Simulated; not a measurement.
# HfH15C5N3 in a box: relaxing the atoms and single point, part 2 of 2

The task, for HfH15C5N3 in a box: 2 runs in a chain (relaxing the atoms and single point).

DFT PBE, scalar-relativistic, plane waves, PAW. Earlier steps stand in the parts before.

## Step 3: Single point

It takes the final geometry of step 2.

File input.yaml:

```yaml
crystal:
  lattice:
    - [17.0, 0.0, 0.0]
    - [0.0, 17.0, 0.0]
    - [0.0, 0.0, 17.0]
  atoms:
    - { symbol: Hf, position: [0.4806665874, 0.4641822117, 0.5488278394] }
    - { symbol: "N", position: [0.5313687279, 0.5703726337, 0.5768898134] }
    - { symbol: C, position: [0.6163218465, 0.5782781079, 0.5837653262] }
    - { symbol: H, position: [0.6460386462, 0.5207214892, 0.5802556333] }
    - { symbol: H, position: [0.6415167542, 0.6157274846, 0.5367778539] }
    - { symbol: H, position: [0.6333617239, 0.6049400409, 0.6407030551] }
    - { symbol: C, position: [0.493206758, 0.646773695, 0.5819020483] }
    - { symbol: H, position: [0.51474568, 0.687387987, 0.5357155469] }
    - { symbol: H, position: [0.4294355065, 0.640251576, 0.5749731543] }
    - { symbol: H, position: [0.5048481696, 0.675432694, 0.6392437087] }
    - { symbol: "N", position: [0.5301263733, 0.4057826039, 0.4550899035] }
    - { symbol: C, position: [0.4904520196, 0.3786505811, 0.3843061327] }
    - { symbol: H, position: [0.4267760935, 0.3872161278, 0.3898111374] }
    - { symbol: H, position: [0.5108764889, 0.4109587632, 0.3315262449] }
    - { symbol: H, position: [0.5018633372, 0.3154345234, 0.3734336636] }
    - { symbol: C, position: [0.6149206464, 0.3967265931, 0.4477593066] }
    - { symbol: H, position: [0.6316456, 0.3344253953, 0.4387122192] }
    - { symbol: H, position: [0.639063903, 0.4305142582, 0.3975535181] }
    - { symbol: H, position: [0.6458175518, 0.4170390129, 0.50104318] }
    - { symbol: "N", position: [0.3780091025, 0.4838445071, 0.5233817328] }
    - { symbol: C, position: [0.3015727992, 0.5043630045, 0.4955057967] }
    - { symbol: H, position: [0.2952917202, 0.5683944278, 0.4855046085] }
    - { symbol: H, position: [0.28680666, 0.4749968541, 0.4392738402] }
    - { symbol: H, position: [0.2552672841, 0.4875854175, 0.5380447361] }
scf:
  occupations: { method: gaussian, width: 0.02 }
output:
  core_levels: { shells: { "N": "1s", C: "1s", Hf: "4f" } }
hamiltonian:
  xc: pbe
kpoints:
  mp_grid: { grid: [1, 1, 1] }
```

Run with:

```console
> dft run input.yaml --threads 16 --pin off --max-ram 24576MiB --backend cpu --events-out ev --progress --plain --runs-dir out
```

The log of the run:

```text
Warning: RAYON_NUM_THREADS=16 ignored (pool sized by the plan → 16); use --threads N
Engine: dft, aarch64-unknown-linux-gnu
Pseudopotentials: kind: paw
Pseudopotential: Hf, paw, valence charge 26, recommended cutoff 420 eV (normal), Hf.paw
Pseudopotential: N, paw, valence charge 5, recommended cutoff 420 eV (normal), N.paw
Pseudopotential: C, paw, valence charge 4, recommended cutoff 420 eV (normal), C.paw
Pseudopotential: H, paw, valence charge 1, recommended cutoff 420 eV (normal), H.paw
Functional definition: PBE
  parameter kappa = 0.804
  parameter beta = 0.06672455060314922
  exchange = pbe_x(kappa = kappa, mu = beta*pi^2/3)
  correlation = pbe_c(beta = beta)
Crystal: 24 atoms, lattice volume = 4913.000 Å³
Basis set: ecut = 420 eV, 96105 PW (Γ)
Bands: 62, of which v1, the nominal top of the filled ones, is band 38 counted from 1 (37 counted from 0)
Symmetry: 1 space group operations
Space group: P1 (ITA 1), of the structure as read, at distance tolerance 1.7e-4 Å
k-points: 1
Non-local potential: Hf, projectors of the file, l = 0: 3, l = 1: 2, l = 2: 2, l = 3: 3
Non-local potential: N, projectors of the file, l = 0: 2, l = 1: 2, l = 2: 1
Non-local potential: C, projectors of the file, l = 0: 2, l = 1: 2, l = 2: 1
Non-local potential: H, projectors of the file, l = 0: 2, l = 1: 1
PAW form: soft (Blöchl's): semilocal exchange-correlation on the pseudo side does not see the compensation charge
PAW one-centre angular grid: Hf, 590 points (default); XC on 64 Gauss nodes
PAW one-centre angular grid: N, 110 points (default); XC on 64 Gauss nodes
PAW one-centre angular grid: C, 110 points (default); XC on 64 Gauss nodes
PAW one-centre angular grid: H, 110 points (default); XC on 64 Gauss nodes
Initial density: superposition of atomic densities (neutral atoms: chi_scale 0, normalization atom), corrected by the library's trained network
Initial wavefunctions: pseudopotential atomic-orbital guess
Functional: x = pbe(κ = 0.804, μ = 0.2195149727645171), c = pbe(β = 0.06672455060314922)
SCF iter   1: F=—  HF=-18369.229605 eV  |F-HF|=—  |Δ(HF+E_count)|=         —  Δρ=3.16e-3  dr2=9.48e-1  ethr=1.77e-3  ⟨swp⟩=10.0  Hψ=407  notcnv=0  defer=11
preconditioner: auto → Resta (q_TF=auto, 1.362 Å⁻¹)  ε∞=1.1  [insulator: Δε(μ)=2.349 eV  Ē_g=11.674 eV  σ=0.020 eV  W_gap=1.00  n_scr=202 (ndim 8)  ℏωp=4.2 eV  f_vac=0.895  D(μ)=0.00/eV (n_scr^D=0)  ε∞_Penn≈1.1  vacuum switching on, ρ_ref=9.9e-3 e/Å³]
SCF iter   2: F=—  HF=-18369.210589 eV  |F-HF|=—  |Δ(HF+E_count)|=   1.90e-2  Δρ=4.07e-3  dr2=1.20e0  ethr=1.25e-3  ⟨swp⟩=3.0  Hψ=118  notcnv=0  defer=20
SCF iter   3: F=—  HF=-18369.035173 eV  |F-HF|=—  |Δ(HF+E_count)|=   1.75e-1  Δρ=1.03e-3  dr2=1.02e-1  ethr=1.25e-3  ⟨swp⟩=3.0  Hψ=111  notcnv=0  defer=20
SCF iter   4: F=—  HF=-18369.029874 eV  |F-HF|=—  |Δ(HF+E_count)|=   5.30e-3  Δρ=3.88e-4  dr2=1.05e-2  ethr=1.35e-4  ⟨swp⟩=2.0  Hψ=66  notcnv=0  defer=20
SCF iter   5: F=—  HF=-18369.033733 eV  |F-HF|=—  |Δ(HF+E_count)|=   3.86e-3  Δρ=1.46e-4  dr2=1.25e-3  ethr=1.38e-5  ⟨swp⟩=3.0  Hψ=112  notcnv=0  defer=20
SCF iter   6: F=—  HF=-18369.034357 eV  |F-HF|=—  |Δ(HF+E_count)|=   6.24e-4  Δρ=6.19e-5  dr2=1.53e-4  ethr=1.65e-6  ⟨swp⟩=2.0  Hψ=80  notcnv=0  defer=20
SCF iter   7: F=—  HF=-18369.034493 eV  |F-HF|=—  |Δ(HF+E_count)|=   1.36e-4  Δρ=2.18e-5  dr2=1.51e-5  ethr=2.02e-7  ⟨swp⟩=2.0  Hψ=55  notcnv=0  defer=20
SCF iter   8: F=—  HF=-18369.034517 eV  |F-HF|=—  |Δ(HF+E_count)|=   2.34e-5  Δρ=4.43e-6  dr2=5.66e-7  ethr=1.99e-8  ⟨swp⟩=2.0  Hψ=98  notcnv=0  defer=20
SCF iter   9: F=-18369.034517 eV  HF=-18369.034517 eV  |F-HF|=8.52e-8  |Δ(HF+E_count)|=   5.66e-7  Δρ=1.39e-6  dr2=6.34e-8  ethr=1.32e-10  ⟨swp⟩=28.0  Hψ=546  notcnv=0
SCF 1 converged in 9 iterations: F = -18369.034517 eV  dr2 = 6.34e-8
── core hole 1/9: 4f of Hf 0 ──
── 4f of Hf 0: 20.068 eV over the cell without the hole, in 19 iterations ──
── core hole 2/9: 1s of N 1 ──
── 1s of N 1: 401.015 eV over the cell without the hole, in 17 iterations ──
── core hole 3/9: 1s of C 2 ──
── 1s of C 2: 288.762 eV over the cell without the hole, in 16 iterations ──
── core hole 4/9: 1s of C 6 ──
── 1s of C 6: 288.416 eV over the cell without the hole, in 17 iterations ──
── core hole 5/9: 1s of N 10 ──
── 1s of N 10: 401.011 eV over the cell without the hole, in 16 iterations ──
── core hole 6/9: 1s of C 11 ──
── 1s of C 11: 288.417 eV over the cell without the hole, in 16 iterations ──
── core hole 7/9: 1s of C 15 ──
── 1s of C 15: 288.754 eV over the cell without the hole, in 16 iterations ──
── core hole 8/9: 1s of N 19 ──
── 1s of N 19: 399.260 eV over the cell without the hole, in 17 iterations ──
── core hole 9/9: 1s of C 20 ──
── 1s of C 20: 288.073 eV over the cell without the hole, in 16 iterations ──
SCF converged after 9 iterations
Free energy (F): -18369.034517 eV
Harris-Foulkes:  -18369.034517 eV  (|F-HF|=8.52e-8)
Internal energy: -18369.034517 eV  (E = F + TS)
E sigma→0 (E₀):  -18369.034517 eV
Fermi energy:    -3.213266 eV
--- Per-component energies (eV) ---
  E_band       = -1124.007024
  E_kinetic    = 1482.542119
  E_local      = -29620.391754  (includes V_loc(G=0)·N_el)
  E_nonlocal   = -946.091391
  E_hartree    = 13802.687378
  E_xc         = -853.780297
  E_vxc        = -963.892796  (∫ρ·V_xc dr)
  E_paw        = -7816.136200  (= ΣΔE_a)
  E_vpaw       = 1318.472558  (= ΣTr[D̂ρ^β])
  E_aug_tail   = -0.020546  (compensation charges beyond the density's cutoff)
  E_ewald      = 5582.156175
  E_smearing   = -0.000000  (= −TS)
  E_closure    = 0.000000  (closes the sum)
  Σ components = -18369.034517   (vs F -18369.034517, Δ=0.00e0)
--- Band table (eV) ---
  k-point 0: bands = ["-64.7966", "-33.8144", "-33.7197", "-33.5326", "-21.3587", "-21.2600", "-18.9969", "-16.8672", "-16.7909", "-14.9109", "-14.8041", "-14.7706", "-14.7454", "-14.7314", "-14.7146", "-14.6473", "-14.1853", "-14.1480", "-13.6435", "-10.9583", "-10.5162", "-10.4290", "-10.3655", "-10.3160", "-10.2622", "-9.1277", "-9.1074", "-8.8317", "-8.7959", "-8.4584", "-8.2009", "-8.1529", "-7.2723", "-6.8730", "-4.7421", "-4.5975", "-4.4324", "-4.1261", "-2.3005", "-0.5179", "-0.4114", "-0.2286", "0.1132", "0.1908", "0.3665", "0.4504", "0.5548", "0.6117", "0.6626", "0.7154", "0.8686", "0.9431", "0.9514", "0.9667", "1.0059", "1.0220", "1.0555", "1.0967", "1.1131", "1.1513", "1.2111", "1.2862"]
--- Core levels from the vacuum (the cell holds vacuum along its three vectors; a hole's nearest image at 17.0 Å) ---
  the holes have spin, beside a run without
  atom         alike  shell      binding/eV   shift/eV difference/eV images/eV   SCF
  Hf 0             1     4f          21.504     +0.000        20.068    +1.436    19
  N 1              1     1s         402.457     +0.000       401.015    +1.443    17
  C 2              1     1s         290.213     +0.000       288.762    +1.452    16
  C 6              1     1s         289.859     -0.354       288.416    +1.443    17
  N 10             1     1s         402.454     -0.004       401.011    +1.442    16
  C 11             1     1s         289.860     -0.354       288.417    +1.443    16
  C 15             1     1s         290.205     -0.009       288.754    +1.451    16
  N 19             1     1s         400.697     -1.761       399.260    +1.437    17
  C 20             1     1s         289.500     -0.713       288.073    +1.427    16
  the dataset of Hf with a 4f hole: scattering error 0.038 eV; free atom: scalar-relativistic, large and small components
  the two lines of Hf's 4f: 4f5/2 +0.952 eV and 4f7/2 -0.714 eV off its levels, 3 : 4 in strength
  the dataset of N with a 1s hole: scattering error 0.002 eV (0.002 eV in the local channel); free atom: scalar-relativistic, large and small components
  the dataset of C with a 1s hole: scattering error 0.003 eV (0.001 eV in the local channel); free atom: scalar-relativistic, large and small components
```

It took 5.7 min on 16 threads of Arm Neoverse N1, shared host; peak memory 4 GiB.

## Step 4: Results

What follows sums up all 2 parts.

```
step  energy above the lowest (eV)  gap on the mesh (eV)     time
   2                         0.000                  1.83  3.8 min
   3                         0.000                  1.83  5.7 min
```

Spin-orbit coupling is left out, which matters for the bands of Hf.

These are semilocal Kohn-Sham gaps, which aren't the measured quantity. Such gaps usually fall short of the measured ones.
